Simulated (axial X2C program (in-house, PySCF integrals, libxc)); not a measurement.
# All-electron X2C curves of WC⁺

Aim: find the lowest determinant of WC⁺, scan the bond at several levels and fit the constants, once spin-free and once with spin–orbit coupling.

Computed with an in-house X2C program for linear molecules on PySCF integrals. Level: all-electron X2C, W dyall-v3z, C dyall-v3z.

All values are calculated.

**1. Input**

The input, task.json:

```json
{"zs": [74, 6], "q": 1, "bas": ["dyall-v3z", "dyall-v3z"], "levels": ["PBE0", "HF", "BHandHLYP", "BLYP"], "cc": false, "r0": 1.87, "npts": 10, "nst": 2, "ntry": 6, "opt": {"maxit": 3}}
```

Keys: zs atomic numbers; q charge; bas basis sets; levels methods (HF also brings MP2); cc coupled cluster on or off; r0 starting distance in Å; npts points asked for on the curve; nst determinants followed; ntry starts of the search; maxit SCF iteration limit on the curve.

Started as:

```bash
$ python so2c.py task.json out
```

Spin-free means the one-electron spin-free X2C Hamiltonian; two-component (2c) means X2C with spin–orbit coupling and atomic mean-field two-electron Coulomb and Gaunt terms. Basis: W dyall-v3z contracted to [13s14p9d7f2g], C dyall-v3z contracted to [7s6p2d1f]; Gaussian nuclei, density fitting. Masses: W 183.951 u, C 12.000 u.

Notation: σ, π±, δ± give the projection m of an orbital's angular momentum (0, ±1, ±2), α and β its spin, Λ and M_S the sums; ω is the projection of a spinor's total angular momentum and Ω the sum. Logs are in hartree.

The results follow Hamiltonian by Hamiltonian and level by level.

**2. State search with PBE0**

PBE0 moves the distance from 1.870 Å to 1.722 Å and compares determinants there.

Spin-free determinants:

```tsv
ΔE (eV)	state	open shells
0.00	M_S = 3/2, Λ = 2	beyond closed shells: 2 × σα, δ+α
0.14	M_S = 3/2, Λ = 0	beyond closed shells: σα, δ+α, δ-α
0.75	M_S = 1/2, Λ = 0	beyond closed shells: σα
0.87	M_S = 5/2, Λ = 1	beyond closed shells: 2 × σα, π+α, π+β, π-α, δ+α, δ-α
1.10	M_S = 3/2, Λ = 1	beyond closed shells: σα, π+α, π-α, π-β, δ+α
1.10	M_S = 3/2, Λ = 3	beyond closed shells: σα, π+α, π+β, π-α, δ+α
1.49	M_S = 5/2, Λ = 0	beyond closed shells: σα, π+α, π-α, δ+α, δ-α
```

Two-component determinants:

```
ΔE (eV)    state                           open shells
   0.00  Ω = 1/2       unpaired: 2 × ω = -1/2, ω = 3/2
   0.41  Ω = 3/2  unpaired: ω = 1/2, ω = -3/2, ω = 5/2
   0.53  Ω = 7/2        unpaired: 2 × ω = 1/2, ω = 5/2
   0.91  Ω = 1/2                     unpaired: ω = 1/2
   1.40  Ω = 5/2       unpaired: ω = -1/2, 2 × ω = 3/2
   1.44  Ω = 5/2                     unpaired: ω = 5/2
   1.44  Ω = 7/2  unpaired: ω = -1/2, ω = 3/2, ω = 5/2
```

**3. PBE0, spin-free**

State followed: M_S = 3/2, Λ = 2 (beyond closed shells: 2 × σα, δ+α). The scan is laid around 1.722 Å, a first estimate of the minimum, and this SCF restarts from the orbitals of the search.

The SCF at the reference distance of 1.722 Å:

```text
spin-free X2C-1e  PBE0
basis functions 209  fitting functions 1148  grid points 5075
iter        total energy     max residual
   1     -16181.172781871     6.31e-06
   2     -16181.172781870     1.09e-05
converged
one-electron -22451.01637536  Coulomb 6466.97093572  exact exchange -82.06574888  xc functional -251.50449791  nuclear repulsion 136.44290456
```

Along the bond, energies from the lowest point:

| R (Å) | E (eV) | μ (D) | HOMO (eV) | LUMO (eV) | iterations |
| --- | --- | --- | --- | --- | --- |
| 1.498 | not converged | n/a | n/a | n/a | 6 |
| 1.567 | not converged | n/a | n/a | n/a | 6 |
| 1.619 | not converged | n/a | n/a | n/a | 6 |
| 1.670 | not converged | n/a | n/a | n/a | 6 |
| 1.722 | 0.0000 | -1.70 | -13.31 | -10.92 | 5 |
| 1.782 | not converged | n/a | n/a | n/a | 6 |
| 1.843 | not converged | n/a | n/a | n/a | 6 |
| 1.920 | not converged | n/a | n/a | n/a | 6 |
| 2.015 | not converged | n/a | n/a | n/a | 6 |
| 2.152 | not converged | n/a | n/a | n/a | 6 |

Dipoles are positive if C is the positive end and refer to the centre of mass.

No constants are quoted: only 1 points converged.

**4. HF, spin-free**

Output at 1.722 Å:

```text
spin-free X2C-1e  HF
basis functions 209  fitting functions 1148  grid points 5075
iter        total energy     max residual
   1     -16175.865530597     9.97e-01
   2     -16175.908197886     1.92e-02
   3     -16175.910258582     1.81e-02
NOT converged
one-electron -22448.91195614  Coulomb 6464.90641775  exact exchange -328.34762474  xc functional 0.00000000  nuclear repulsion 136.44290456
```

No constants are quoted: only 0 points converged.

**5. BHandHLYP, spin-free**

The SCF at the reference distance of 1.722 Å:

```text
spin-free X2C-1e  BHandHLYP
basis functions 209  fitting functions 1148  grid points 5075
iter        total energy     max residual
   1     -16181.209855641     3.47e-01
   2     -16181.213806978     8.63e-03
   3     -16181.213814615     1.05e-02
NOT converged
one-electron -22449.80715455  Coulomb 6465.75082746  exact exchange -164.13642741  xc functional -169.46396468  nuclear repulsion 136.44290456
```

No constants are quoted: only 0 points converged.

**6. BLYP, spin-free**

The SCF at the reference distance of 1.722 Å:

```text
spin-free X2C-1e  BLYP
basis functions 209  fitting functions 1148  grid points 5075
iter        total energy     max residual
   1     -16182.416575517     3.01e-01
   2     -16182.423741647     1.67e-02
   3     -16182.419146998     2.85e-02
NOT converged
one-electron -22456.97598483  Coulomb 6473.07944745  exact exchange 0.00000000  xc functional -334.96551417  nuclear repulsion 136.44290456
```

No constants are quoted: only 0 points converged.

**7. A higher determinant, spin-free**

State: M_S = 3/2, Λ = 0 (beyond closed shells: σα, δ+α, δ-α).

Output at the reference distance:

```text
spin-free X2C-1e  PBE0
basis functions 209  fitting functions 1148  grid points 5075
iter        total energy     max residual
   1     -16181.167598305     8.99e-06
   2     -16181.167598305     9.36e-06
converged
one-electron -22455.89037235  Coulomb 6471.96792345  exact exchange -82.09464300  xc functional -251.59341096  nuclear repulsion 136.44290456
```

| R (Å) | E above the lowest PBE0 point (eV) |
| --- | --- |
| 1.498 | n/a |
| 1.567 | n/a |
| 1.619 | n/a |
| 1.670 | n/a |
| 1.722 | 0.141 |
| 1.782 | n/a |
| 1.843 | n/a |
| 1.920 | n/a |
| 2.015 | n/a |

No constants are quoted: only 1 points converged.

**8. PBE0, 2c**

State followed: Ω = 1/2 (unpaired: 2 × ω = -1/2, ω = 3/2). The scan is laid around 1.722 Å, a first estimate of the minimum, and this SCF restarts from the orbitals of the search.

Output at 1.722 Å:

```text
two-component X2C + atomic mean field  PBE0
basis functions 209  fitting functions 1148  grid points 5075
iter        total energy     max residual
   1     -16179.923606977     2.71e-05
   2     -16179.923606989     2.65e-05
   3     -16179.923606998     1.50e-05
NOT converged
one-electron -22433.27237470  Coulomb 6464.41627254  exact exchange -82.03796445  xc functional -251.46396187  nuclear repulsion 136.44290456  atomic mean-field constant -14.00848307
```

Along the bond, energies from the lowest point:

| R (Å) | E (eV) | μ (D) | HOMO (eV) | LUMO (eV) | iterations |
| --- | --- | --- | --- | --- | --- |
| 1.498 | not converged | n/a | n/a | n/a | 6 |
| 1.567 | not converged | n/a | n/a | n/a | 6 |
| 1.619 | not converged | n/a | n/a | n/a | 6 |
| 1.670 | not converged | n/a | n/a | n/a | 6 |
| 1.722 | not converged | n/a | n/a | n/a | 6 |
| 1.782 | not converged | n/a | n/a | n/a | 6 |
| 1.843 | not converged | n/a | n/a | n/a | 6 |
| 1.920 | not converged | n/a | n/a | n/a | 6 |
| 2.015 | not converged | n/a | n/a | n/a | 6 |
| 2.152 | not converged | n/a | n/a | n/a | 6 |

Dipoles are positive if C is the positive end and refer to the centre of mass.

No constants are quoted: only 0 points converged.

**9. HF, 2c**

The SCF at the reference distance of 1.722 Å:

```text
two-component X2C + atomic mean field  HF
basis functions 209  fitting functions 1148  grid points 5075
iter        total energy     max residual
   1     -16174.573533831     9.93e-01
   2     -16174.616567373     1.89e-02
   3     -16174.618757169     1.81e-02
NOT converged
one-electron -22431.17076032  Coulomb 6462.35486753  exact exchange -328.23728586  xc functional 0.00000000  nuclear repulsion 136.44290456  atomic mean-field constant -14.00848307
```

No constants are quoted: only 0 points converged.

**10. BHandHLYP, 2c**

The SCF at the reference distance of 1.722 Å:

```text
two-component X2C + atomic mean field  BHandHLYP
basis functions 209  fitting functions 1148  grid points 5075
iter        total energy     max residual
   1     -16179.949141978     3.46e-01
   2     -16179.953131971     8.56e-03
   3     -16179.953151647     1.05e-02
NOT converged
one-electron -22432.06524469  Coulomb 6463.19825005  exact exchange -164.08094679  xc functional -169.43963170  nuclear repulsion 136.44290456  atomic mean-field constant -14.00848307
```

No constants are quoted: only 0 points converged.

**11. BLYP, 2c**

The SCF at the reference distance of 1.722 Å:

```text
two-component X2C + atomic mean field  BLYP
basis functions 209  fitting functions 1148  grid points 5075
iter        total energy     max residual
   1     -16181.186598020     2.99e-01
   2     -16181.193832350     1.66e-02
   3     -16181.189284078     2.86e-02
NOT converged
one-electron -22439.22218673  Coulomb 6470.51498063  exact exchange 0.00000000  xc functional -334.91649946  nuclear repulsion 136.44290456  atomic mean-field constant -14.00848307
```

No constants are quoted: only 0 points converged.

The whole job took 4.3 min on 1 thread, shared host.

**12. Constants**

No curve gave constants.

**Reading.** One setting of the input is poor: too few iterations allowed (3 iterations an attempt). 
